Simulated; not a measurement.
# CH8N2Si: the cost of one run

The runs use an electronic-structure code, Gaussian basis; PBE0-D4/def2-TZVP structures, single points in def2-TZVPP, no counterpoise correction.

Levels: SPW92, PBE-D4, BLYP-D4, r2SCAN-D4, B97M-V, PBE0-D4, B3LYP-D4, r2SCAN0-D4, BHLYP-D4, CAM-B3LYP-D4, wB97X-V, wB97M-V, B2PLYP, PBE-QIDH, RPA on PBE, Hartree-Fock, MP2, CCSD, CCSD(T).

Cores are frozen in the correlated methods. B3LYP uses VWN-RPA correlation. B2PLYP carries no dispersion term here.

94 further runs of the same task are left out: 94 set aside as unsound or not needed.

## Step 1: The starting structure

The complex: 14 atoms, charge 0, spin multiplicity 1.

Atoms are counted from 1 here; the program's logs count them from 0.

Bond lengths: Si1–H3 1.494 Å, Si1–H4 1.492 Å, Si1–N5 1.711 Å, Si1–N7 1.711 Å, H2–H6 0.749 Å, N5–H9 1.006 Å, N5–H10 1.006 Å, N7–C8 1.446 Å, N7–H11 1.007 Å, C8–H12 1.092 Å, C8–H13 1.097 Å, C8–H14 1.095 Å. Angles: H3–Si1–H4 108.6°, H3–Si1–N5 103.1°, H3–Si1–N7 116.2°, H4–Si1–N5 117.0°, H4–Si1–N7 103.2°, N5–Si1–N7 109.2°, Si1–N5–H9 120.7°, Si1–N5–H10 122.2°, H9–N5–H10 112.3°, Si1–N7–C8 124.8°, Si1–N7–H11 117.6°, C8–N7–H11 114.3°, N7–C8–H12 109.2°, N7–C8–H13 113.2°, N7–C8–H14 111.3°, H12–C8–H13 107.8°, H12–C8–H14 107.1°, H13–C8–H14 108.0°.

As a file:

```mol
CH10N2Si
  3D, bonds by distance, orders not assigned

 14 12  0  0  0  0  0  0  0  0999 V2000
   -1.3596    0.3321    0.0140 Si  0  0
    1.6468   -1.9299    1.7097 H   0  0
   -1.9796    1.4820   -0.7100 H   0  0
   -2.4036   -0.7109    0.2316 H   0  0
   -0.6904    1.0654    1.4073 N   0  0
    1.1963   -1.6506    1.1801 H   0  0
   -0.1299   -0.5144   -0.8229 N   0  0
    1.0942    0.0794   -1.3139 C   0  0
   -1.0340    1.9512    1.7369 H   0  0
   -0.2569    0.5280    2.1396 H   0  0
   -0.3835   -1.3767   -1.2772 H   0  0
    1.3350    0.9563   -0.7094 H   0  0
    1.0285    0.4022   -2.3607 H   0  0
    1.9366   -0.6141   -1.2252 H   0  0
  1  3  8  0
  1  4  8  0
  1  5  8  0
  1  7  8  0
  2  6  8  0
  5  9  8  0
  5 10  8  0
  7  8  8  0
  7 11  8  0
  8 12  8  0
  8 13  8  0
  8 14  8  0
M  END
```

Its parts: CH8N2Si holds atoms 1, 3, 4, 5, 7, 8, 9, 10, 11, 12, 13, 14; H2 holds atoms 2, 6. Each part counts its atoms afresh in its own runs.

## Step 2: Relaxing CH8N2Si alone

Contents of relax-a/in.yaml:

```yaml
crystal:
  periodic: [false, false, false]
  atoms:
    - {symbol: Si, position_ang: [-1.359575, 0.332122, 0.014013]}
    - {symbol: H, position_ang: [-1.979591, 1.482049, -0.709986]}
    - {symbol: H, position_ang: [-2.403578, -0.710861, 0.231596]}
    - {symbol: N, position_ang: [-0.690403, 1.065368, 1.407348]}
    - {symbol: N, position_ang: [-0.129916, -0.514361, -0.822899]}
    - {symbol: C, position_ang: [1.094160, 0.079439, -1.313934]}
    - {symbol: H, position_ang: [-1.034000, 1.951165, 1.736912]}
    - {symbol: H, position_ang: [-0.256892, 0.527980, 2.139617]}
    - {symbol: H, position_ang: [-0.383544, -1.376739, -1.277200]}
    - {symbol: H, position_ang: [1.335033, 0.956332, -0.709380]}
    - {symbol: H, position_ang: [1.028530, 0.402187, -2.360663]}
    - {symbol: H, position_ang: [1.936640, -0.614113, -1.225183]}
basis:
  gaussian: {orbitals: def2-TZVP}
hamiltonian: {xc: pbe0, dispersion: d4}
relax: {f_tol: 0.005, max_steps: 200}
```

Command:

```sh
$ dft run in.yaml --threads 8 --pin off --events-out ev --progress --plain --max-ram 19148MiB
```

**Question.** How long does this run take on 8 threads of Arm Neoverse V1, shared host?

About 8 s.
